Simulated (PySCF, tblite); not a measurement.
**C₇H₇BrO₂: geometry, infrared bands and NMR shifts**

What infrared bands and NMR shifts should C₇H₇BrO₂ (`O=C1OCC=C1C/C=C\Br`) show?

The runs use tblite 0.8.0 and PySCF 2.14.0, with density-fitted response routines of our own; the level of theory stands in each step. All values are computed, except where a source is named. Atoms count from 0, in the outputs and in this text.

### 1 Starting geometry

17 atoms, charge 0, multiplicity 1; geometry from: force field or distance geometry start.

Bonds of the start (Å): O0–C1 1.23, C1–O2 1.35, O2–C3 1.44, C3–C4 1.46, C4–C5 1.33, C5–C6 1.49, C6–C7 1.51, C7–C8 1.33, C8–Br9 1.85, C5–C1 1.46, C3–H10 1.10, C3–H11 1.09, C4–H12 1.08, C6–H13 1.09, C6–H14 1.09, C7–H15 1.10, C8–H16 1.08.

### 2 Geometry optimisation with GFN2-xTB

What the job is given:

```
{"job": {"kind": "relax", "xc": "GFN2-xTB", "basis": "xTB"}, "charge": 0, "multiplicity": 1}
O     -0.778900    -2.501300     0.485300
C     -1.220700    -1.364500     0.323800
O     -2.474000    -0.961600     0.618900
C     -2.611300     0.434400     0.291800
C     -1.283500     0.805900    -0.202800
C     -0.453500    -0.231900    -0.187500
C      0.968100    -0.337000    -0.618800
C      1.914600    -0.380000     0.559900
C      2.732000     0.582200     0.982300
Br     2.904700     2.281900     0.266200
H     -2.879600     0.979700     1.203000
H     -3.395100     0.551900    -0.453000
H     -1.033200     1.801500    -0.542600
H      1.215900     0.484700    -1.295400
H      1.102300    -1.242100    -1.208900
H      1.914400    -1.326100     1.116000
H      3.370900     0.434300     1.845100
```

Launch:

```console
$ OMP_NUM_THREADS=1 python probes_run.py task.json out
```

One launch serves the whole session: the jobs run in the order shown.

Log:

```text
step      E/eV     max force
  0    -836.38325    2.577
  1    -836.42544    3.181
  2    -836.48913    0.452
  3    -836.50113    0.350
  4    -836.51743    0.286
  5    -836.52196    0.264
  6    -836.52566    0.133
  7    -836.52750    0.102
  8    -836.52891    0.099
  9    -836.53054    0.109
 10    -836.53209    0.093
 11    -836.53371    0.096
 12    -836.53528    0.099
 13    -836.53652    0.079
 14    -836.53734    0.066
 15    -836.53797    0.078
 16    -836.53855    0.093
 17    -836.53905    0.061
 18    -836.53934    0.037
 19    -836.53946    0.037
 20    -836.53959    0.035
 21    -836.53979    0.035
 22    -836.54003    0.043
 23    -836.54028    0.048
 24    -836.54050    0.037
 25    -836.54073    0.041
 26    -836.54101    0.040
 27    -836.54131    0.042
 28    -836.54160    0.042
 29    -836.54190    0.047
 30    -836.54223    0.058
 31    -836.54254    0.049
 32    -836.54273    0.036
 33    -836.54284    0.024
 34    -836.54292    0.022
 35    -836.54301    0.025
 36    -836.54310    0.021
 37    -836.54318    0.022
 38    -836.54324    0.022
 39    -836.54332    0.021
 40    -836.54342    0.025
 41    -836.54354    0.028
 42    -836.54368    0.028
 43    -836.54382    0.031
 44    -836.54394    0.025
 45    -836.54404    0.026
 46    -836.54412    0.027
 47    -836.54417    0.018
 48    -836.54421    0.014
 49    -836.54423    0.013
 50    -836.54425    0.013
 51    -836.54427    0.014
 52    -836.54430    0.012
 53    -836.54433    0.012
 54    -836.54435    0.014
 55    -836.54439    0.016
 56    -836.54444    0.018
 57    -836.54453    0.023
 58    -836.54467    0.030
 59    -836.54485    0.031
 60    -836.54505    0.041
 61    -836.54526    0.041
 62    -836.54543    0.030
 63    -836.54555    0.024
 64    -836.54564    0.021
 65    -836.54575    0.029
 66    -836.54591    0.040
 67    -836.54614    0.046
 68    -836.54641    0.045
 69    -836.54667    0.035
 70    -836.54691    0.037
 71    -836.54717    0.040
 72    -836.54750    0.039
 73    -836.54785    0.052
 74    -836.54774    0.095
 75    -836.54836    0.050
 76    -836.54858    0.048
 77    -836.54923    0.061
 78    -836.54939    0.030
 79    -836.54962    0.034
 80    -836.54978    0.036
 81    -836.54989    0.036
 82    -836.54998    0.030
 83    -836.55006    0.021
 84    -836.55017    0.026
 85    -836.55025    0.028
 86    -836.55037    0.023
 87    -836.55048    0.021
 88    -836.55053    0.030
 89    -836.55062    0.024
 90    -836.55067    0.017
 91    -836.55075    0.015
 92    -836.55080    0.016
 93    -836.55089    0.021
 94    -836.55095    0.018
 95    -836.55100    0.019
 96    -836.55104    0.014
 97    -836.55110    0.021
 98    -836.55114    0.019
 99    -836.55118    0.013
100    -836.55121    0.013
101    -836.55123    0.014
102    -836.55126    0.016
103    -836.55130    0.016
104    -836.55134    0.021
105    -836.55138    0.017
106    -836.55143    0.016
107    -836.55147    0.017
108    -836.55150    0.014
109    -836.55154    0.017
110    -836.55158    0.015
111    -836.55163    0.020
112    -836.55168    0.015
113    -836.55173    0.019
114    -836.55177    0.017
115    -836.55183    0.035
116    -836.55191    0.030
117    -836.55201    0.025
118    -836.55208    0.013
119    -836.55213    0.014
120    -836.55216    0.019
121    -836.55219    0.020
122    -836.55226    0.023
123    -836.55237    0.030
124    -836.55251    0.033
125    -836.55268    0.037
126    -836.55287    0.040
127    -836.55310    0.030
128    -836.55328    0.027
129    -836.55341    0.023
130    -836.55348    0.017
131    -836.55352    0.033
132    -836.55356    0.013
133    -836.55359    0.011
134    -836.55362    0.011
135    -836.55363    0.011
136    -836.55364    0.004
```

The steps of the relaxation: (not every step is listed)

```csv
step,energy from step 0 (eV),largest force (eV/Å)
0,0.0000,2.5775
1,-0.0422,3.1807
2,-0.1059,0.4524
3,-0.1179,0.3504
4,-0.1342,0.2855
5,-0.1387,0.2638
6,-0.1424,0.1333
7,-0.1443,0.1019
8,-0.1457,0.0990
20,-0.1563,0.0347
32,-0.1595,0.0361
44,-0.1607,0.0249
56,-0.1612,0.0184
68,-0.1632,0.0445
80,-0.1665,0.0364
92,-0.1676,0.0164
104,-0.1681,0.0212
116,-0.1687,0.0298
128,-0.1700,0.0272
131,-0.1703,0.0331
132,-0.1703,0.0127
133,-0.1703,0.0110
134,-0.1704,0.0109
135,-0.1704,0.0106
136,-0.1704,0.0041
```

Close pairs (by a distance rule), those that changed most:

```csv
bond,before (Å),after (Å),change (Å)
C8–Br9,1.852,1.895,+0.042
O0–C1,1.230,1.199,-0.031
C3–C4,1.465,1.492,+0.028
C1–C5,1.460,1.487,+0.027
O2–C3,1.440,1.414,-0.027
C7–H15,1.097,1.080,-0.017
C6–C7,1.512,1.501,-0.011
C7–C8,1.331,1.320,-0.011
```

The next job starts from the end point, and lists it.

### 3 Infrared spectrum with GFN2-xTB

What the job is given:

```
{"job": {"kind": "ir", "xc": "GFN2-xTB", "basis": "xTB"}, "charge": 0, "multiplicity": 1}
O     -0.688292    -2.383292     0.753400
C     -1.076948    -1.284613     0.471570
O     -2.293415    -0.808092     0.822008
C     -2.451612     0.517835     0.357537
C     -1.174615     0.839555    -0.344722
C     -0.368454    -0.219416    -0.287190
C      1.027283    -0.410982    -0.782587
C      1.936062    -0.533700     0.405733
C      2.406225     0.488361     1.097014
Br     2.031674     2.292144     0.654038
H     -2.636267     1.177690     1.213038
H     -3.322149     0.562854    -0.306674
H     -0.994624     1.795126    -0.799506
H      1.313886     0.442609    -1.400505
H      1.076084    -1.326816    -1.373309
H      2.167879    -1.534077     0.740760
H      3.040284     0.396842     1.962764
```

Log:

```text
mode    cm-1     km/mol
  1      15.6      4.84
  2      37.3      9.31
  3     104.7      6.74
  4     136.3      1.64
  5     195.1      0.07
  6     261.3      1.82
  7     277.8      7.08
  8     365.3      3.86
  9     439.8      2.80
 10     489.3      5.76
 11     509.4      6.13
 12     614.5      3.51
 13     662.3      5.62
 14     708.5     17.26
 15     730.2      6.16
 16     779.9     15.58
 17     806.0     31.95
 18     809.7     11.92
 19     862.6      1.72
 20     938.9      4.78
 21     954.9      1.58
 22     984.5      1.77
 23    1030.1     10.20
 24    1053.9    167.25
 25    1096.8     74.86
 26    1119.5      1.15
 27    1133.5     11.30
 28    1174.1      7.18
 29    1200.8     14.68
 30    1253.1     38.13
 31    1261.5     21.58
 32    1273.8      7.76
 33    1285.9     21.55
 34    1431.7     20.64
 35    1442.7      9.58
 36    1669.9      8.41
 37    1686.3     47.43
 38    1797.3    466.28
 39    2909.0      8.38
 40    2937.5     11.80
 41    2981.1     21.39
 42    2994.2      7.03
 43    3079.8      0.64
 44    3101.0     10.12
 45    3153.6     10.62
```

Which atoms move in the most intense modes:

```csv
cm⁻¹,km/mol,atoms
806,31.9,"H12 58 %, C1 16 %"
1054,167.2,"C1 39 %, O2 27 %"
1097,74.9,"O2 36 %, C3 32 %, H12 12 %"
1253,38.1,"H15 29 %, H16 23 %, H14 14 %"
1262,21.6,"H10 21 %, H11 21 %, C3 18 %"
1286,21.6,"H13 35 %, C6 13 %, H15 11 %, H14 11 %"
1686,47.4,"C5 50 %, C4 34 %"
1797,466.3,"C1 63 %, O0 35 %"
```

### 4 Nuclear shieldings: PBE0/pcSseg-1

Settings changed since step 3:

```diff
@@ -1,2 +1,2 @@
-{"job": {"kind": "ir", "xc": "GFN2-xTB", "basis": "xTB"}, "charge": 0, "multiplicity": 1}
+{"job": {"kind": "nmr", "xc": "PBE0", "basis": "pcSseg-1"}, "charge": 0, "multiplicity": 1}
 O     -0.688292    -2.383292     0.753400
```

With the program's defaults for keys left out, this is: GIAO PBE0/pcSseg-1 NMR shielding, non-relativistic, gas phase.

Log:

```text
coarse grid: 71256 points
cycle   1  E = -2994.2722596864  dE =  6.457e-01  |g| = 1.129e+00  |ddm| = 4.079e+00
cycle   2  E = -2993.8727488625  dE =  3.995e-01  |g| = 1.735e+00  |ddm| = 2.473e+00
cycle   3  E = -2994.4039301045  dE = -5.312e-01  |g| = 4.245e-01  |ddm| = 2.095e+00
cycle   4  E = -2994.4336474165  dE = -2.972e-02  |g| = 1.614e-01  |ddm| = 4.271e-01
cycle   5  E = -2994.4378278009  dE = -4.180e-03  |g| = 4.064e-02  |ddm| = 1.216e-01
cycle   6  E = -2994.4380919019  dE = -2.641e-04  |g| = 1.007e-02  |ddm| = 3.701e-02
cycle   7  E = -2994.4381140573  dE = -2.216e-05  |g| = 2.569e-03  |ddm| = 1.267e-02
cycle   8  E = -2994.4381153800  dE = -1.323e-06  |g| = 1.159e-03  |ddm| = 3.361e-03
final grid: 151552 points
cycle   9  E = -2994.4381592827  dE =  8.703e-07  |g| = 2.234e-03  |ddm| = 3.660e-03
cycle  10  E = -2994.4381555479  dE =  3.735e-06  |g| = 4.432e-03  |ddm| = 5.870e-03
cycle  11  E = -2994.4381605587  dE = -5.011e-06  |g| = 2.066e-04  |ddm| = 3.955e-03
cycle  12  E = -2994.4381605667  dE = -8.075e-09  |g| = 4.656e-05  |ddm| = 1.881e-04
cycle  13  E = -2994.4381605671  dE = -4.111e-10  |g| = 6.352e-06  |ddm| = 4.202e-05
converged SCF energy = -2994.4381605671

GIAO shielding tensors (ppm)
atom      isotropic    diamagn.    paramagn.     s11        s22        s33       span
  0 O      -67.854     402.049    -469.903   -316.685   -199.437    312.559    629.243
  1 C        9.330     248.950    -239.620    -77.833     41.335     64.487    142.320
  2 O      120.374     399.712    -279.338    -90.368    223.941    227.549    317.916
  3 C      113.914     247.831    -133.917     95.893     99.368    146.481     50.588
  4 C       33.859     253.504    -219.645    -79.018     38.064    142.532    221.550
  5 C       47.097     265.306    -218.209    -55.308     53.428    143.172    198.480
  6 C      157.030     243.110     -86.080    138.099    163.929    169.062     30.963
  7 C       45.233     255.821    -210.587    -70.706     49.140    157.266    227.971
  8 C       52.959     250.696    -197.736    -43.879     82.198    120.559    164.438
  9 Br    2184.688    3124.605    -939.917   1622.074   2215.861   2716.128   1094.054
 10 H       26.759      28.298      -1.538     23.402     25.264     31.612      8.210
 11 H       26.776      27.378      -0.602     22.714     25.330     32.284      9.571
 12 H       24.359      33.204      -8.845     20.740     23.789     28.546      7.806
 13 H       28.100      30.175      -2.074     24.780     28.660     30.861      6.081
 14 H       28.537      29.117      -0.580     25.060     25.626     34.924      9.864
 15 H       24.697      30.573      -5.876     22.006     24.845     27.240      5.234
 16 H       25.318      28.771      -3.453     19.870     26.073     30.011     10.141
```

Run time: 59 s. Hardware: 1 thread of Arm Neoverse V1, shared host; peak memory 1.1 GiB.

Shifts follow as δ = σ(reference) − σ, with reference shieldings (ppm) from runs at the same level and on the same kind of geometry: ¹H TMS 31.72, ¹³C TMS 186.9, ¹⁷O H2O 336.1, ⁷⁹Br HBr 2622. The references are single molecules in the gas phase, so shifts against H2O, NH3, PH3, H3PO4 or CFCl3 are not on the usual liquid scales and can be off by tens of ppm. Atoms listed in one row are averaged.

```csv
atoms,environment,σ (ppm),δ (ppm),δ scaled to CDCl3
C1,ester carbonyl carbon,9.3,177.6,171.4
C4,β carbon of a C=C–C=O unit,33.9,153.1,147.5
C7,alkene CH,45.2,141.7,136.4
C5,α carbon of a C=C–C=O unit,47.1,139.8,134.6
C8,alkene CH,53.0,134.0,114.0
C3,allylic sp3 CH2 bonded to O,113.9,73.0,69.3
C6,allylic sp3 CH2,157.0,29.9,27.3
H12,hydrogen on a β carbon of a C=C–C=O unit,24.36,7.36,7.04
H15,hydrogen on an alkene CH,24.70,7.02,6.72
H16,hydrogen on an alkene CH,25.32,6.40,6.14
"H10, H11",hydrogen on an allylic sp3 CH2 bonded to O,26.77,4.95,4.77
"H13, H14",hydrogen on an allylic sp3 CH2,28.32,3.40,3.31
O0,ester carbonyl oxygen,-67.9,403.9,–
O2,ester alkoxy oxygen,120.4,215.7,–
Br9,bromine bonded to C,2185,437,–
```

The scaled column applies a straight-line fit of computed shieldings to shifts measured in CDCl3, with any fitted terms for Cl, Br or S neighbours (root-mean-square error 0.16 ppm for H, 1.9 ppm for C).

Charges from the same density, by scheme (e):

```csv
atoms,Mulliken,IAO,Hirshfeld,ESP fit
O0,-0.39,-0.45,-0.27,-0.54
C1,0.60,0.50,0.19,0.75
O2,-0.45,-0.33,-0.11,-0.44
C3,0.16,-0.06,0.01,0.20
C4,-0.14,-0.15,-0.04,-0.33
C5,-0.36,-0.06,-0.01,0.01
C6,-0.02,-0.27,-0.07,-0.37
C7,-0.15,-0.14,-0.04,0.09
C8,-0.08,-0.23,-0.05,-0.40
Br9,-0.13,-0.01,-0.01,-0.01
```

Mayer bond orders: O0–C1 1.99, C1–O2 1.06, O2–C3 0.91, C3–C4 1.05, C4–C5 1.76, C5–C6 1.02, C6–C7 1.06, C7–C8 1.85, C8–Br9 1.04, C5–C1 0.99.

Ring of atoms C1, O2, C3, C4, C5: NICS(0) -4.8, NICS(1) -4.7, NICS(1)zz -7.8 ppm (means of both faces).

Orbitals, density, ELF and potential are computed afterwards from the orbital file.

Frontier orbitals at PBE0/pcSseg-1, with the share of their density that lies nearest to each atom:

```csv
orbital,energy (eV),lies on
HOMO,-7.44,Br9 38 %; C7 26 %; C8 20 %
LUMO,-1.25,C4 27 %; C5 18 %; C1 14 %
```

ELF in a plane through or near 7 of the atoms.

Ten even steps from ' ' (0.00) to '@' (1.00):
```
                                                        
                ....                                    
            ::====--::::..                              
          --**%%%%####**++--                            
          ==##%%++--::##%%**                            
          --**%%--++++**%%**                            
            ..==++::--####::  ....    ::--..            
            ::++%%%%**==::  ..==--::--####::            
          --**++++--++..    ++**==++****##++--..        
          ::++**++%%%%==  ..**==..----..==**++--        
          ..::==****##++  ..++--  ::####==::::..        
            ..==%%##**==    ****++##==****..            
            ==@@@@@@%%..  ..++::..####%%%%++            
            ++@@@@@@##  ..++##%%++--==####==            
              **@@**    ++%%::::##::    ..              
                        ++%%%%%%%%==                    
                        ..==**##**--                    
                            ......                      
                                                        
                                                        
```
The map spans 12.0 Å across and 10.1 Å up, centred on the molecule. Atoms in the plane (x, y in Å): O0 (0.5, -2.4), C1 (1.0, -1.4), O2 (2.2, -1.0), C3 (2.5, 0.4), C8 (-2.4, 0.6), Br9 (-1.9, 2.4), H15 (-2.3, -1.4).

log10 of the density (e/Å³) in the same plane.

Values, 10 rows by 14 columns:
```
-4.0 -4.0 -4.0 -3.8 -3.1 -3.1 -3.6 -4.0 -4.0 -4.0 -4.0 -4.0 -4.0 -4.0
-4.0 -4.0 -3.3 -2.0 -1.4 -1.4 -1.9 -3.2 -4.0 -4.0 -4.0 -4.0 -4.0 -4.0
-4.0 -4.0 -2.3 -1.0  0.2  0.6 -0.6 -2.1 -2.7 -2.9 -3.2 -3.7 -4.0 -4.0
-4.0 -3.8 -2.3 -1.0  0.0  0.2 -0.7 -1.6 -1.4 -1.3 -1.4 -2.2 -3.3 -4.0
-4.0 -3.3 -1.9 -0.5  1.1 -0.3 -1.4 -1.0 -0.6  0.0  0.0 -1.1 -2.4 -4.0
-4.0 -3.5 -2.1 -1.0  0.1  0.0 -1.1 -0.6 -0.7  0.2 -0.2 -1.3 -2.5 -4.0
-4.0 -4.0 -2.9 -1.4  0.0 -0.5 -1.4 -0.1  0.6  0.5 -0.3 -1.9 -3.6 -4.0
-4.0 -4.0 -3.7 -2.5 -1.6 -1.8 -1.0  1.2  0.2 -1.3 -1.8 -3.1 -4.0 -4.0
-4.0 -4.0 -4.0 -4.0 -3.7 -3.3 -1.7 -0.7 -1.0 -2.2 -3.8 -4.0 -4.0 -4.0
-4.0 -4.0 -4.0 -4.0 -4.0 -4.0 -3.8 -2.9 -3.1 -4.0 -4.0 -4.0 -4.0 -4.0
```
The map spans 12.0 Å across and 10.1 Å up, centred on the molecule. Atoms in the plane (x, y in Å): O0 (0.5, -2.4), C1 (1.0, -1.4), O2 (2.2, -1.0), C3 (2.5, 0.4), C8 (-2.4, 0.6), Br9 (-1.9, 2.4), H15 (-2.3, -1.4).

On the surface of density 0.002 e/bohr³ the electrostatic potential runs from -1.84 V near O0 to 1.39 V near H12.

### 5 Results

| quantity | value |
| --- | --- |
| strongest single infrared mode (GFN2-xTB) | 1797 cm⁻¹, 466 km/mol |
| zero-point energy (GFN2-xTB) | 76.8 kcal/mol |
| ¹³C shifts against TMS (PBE0/pcSseg-1) | 177.6, 153.1, 141.7, 139.8, 134.0, 73.0, 29.9 ppm |
| ¹H shifts against TMS (PBE0/pcSseg-1, means over atoms taken as alike) | 7.36, 7.02, 6.40, 4.95, 3.40 ppm |
| ¹⁷O shifts against H2O (PBE0/pcSseg-1) | 403.9, 215.7 ppm |
| ⁷⁹Br shifts against HBr (PBE0/pcSseg-1) | 437 ppm |
| surface potential, least and greatest | -1.84 V and 1.39 V |

In words: The optimisation took 136 steps and gained 0.170 eV; among the close pairs (by a distance rule), C8–Br9 changed most, from 1.852 to 1.895 Å. No mode is imaginary among the 45: a minimum at this level. The strongest single mode, at 1797 cm⁻¹, moves mainly C1 and O0. Unscaled tight-binding wavenumbers are off by several per cent, some by more. Its intensities can rank the bands wrongly. C8 stands next to heavy halogen, whose spin-orbit shielding this run leaves out, so the computed shift lies too far downfield, most of all for carbon beside Br or I. The most deshielded hydrogen is H12 (hydrogen on a β carbon of a C=C–C=O unit), at 7.36 ppm: attached to an sp2 carbon and in the plane of the double bond. At PBE0/pcSseg-1: Shielding is most anisotropic at Br9 (span 1094 ppm, paramagnetic term -940 ppm). At PBE0/pcSseg-1, counted by nearest atom on the grid, the HOMO lies on Br9 38 %; C7 26 %, the LUMO on C4 27 %; C5 18 %. Spin-orbit coupling is left out, which matters for shieldings and couplings at and beside the heavy atoms.
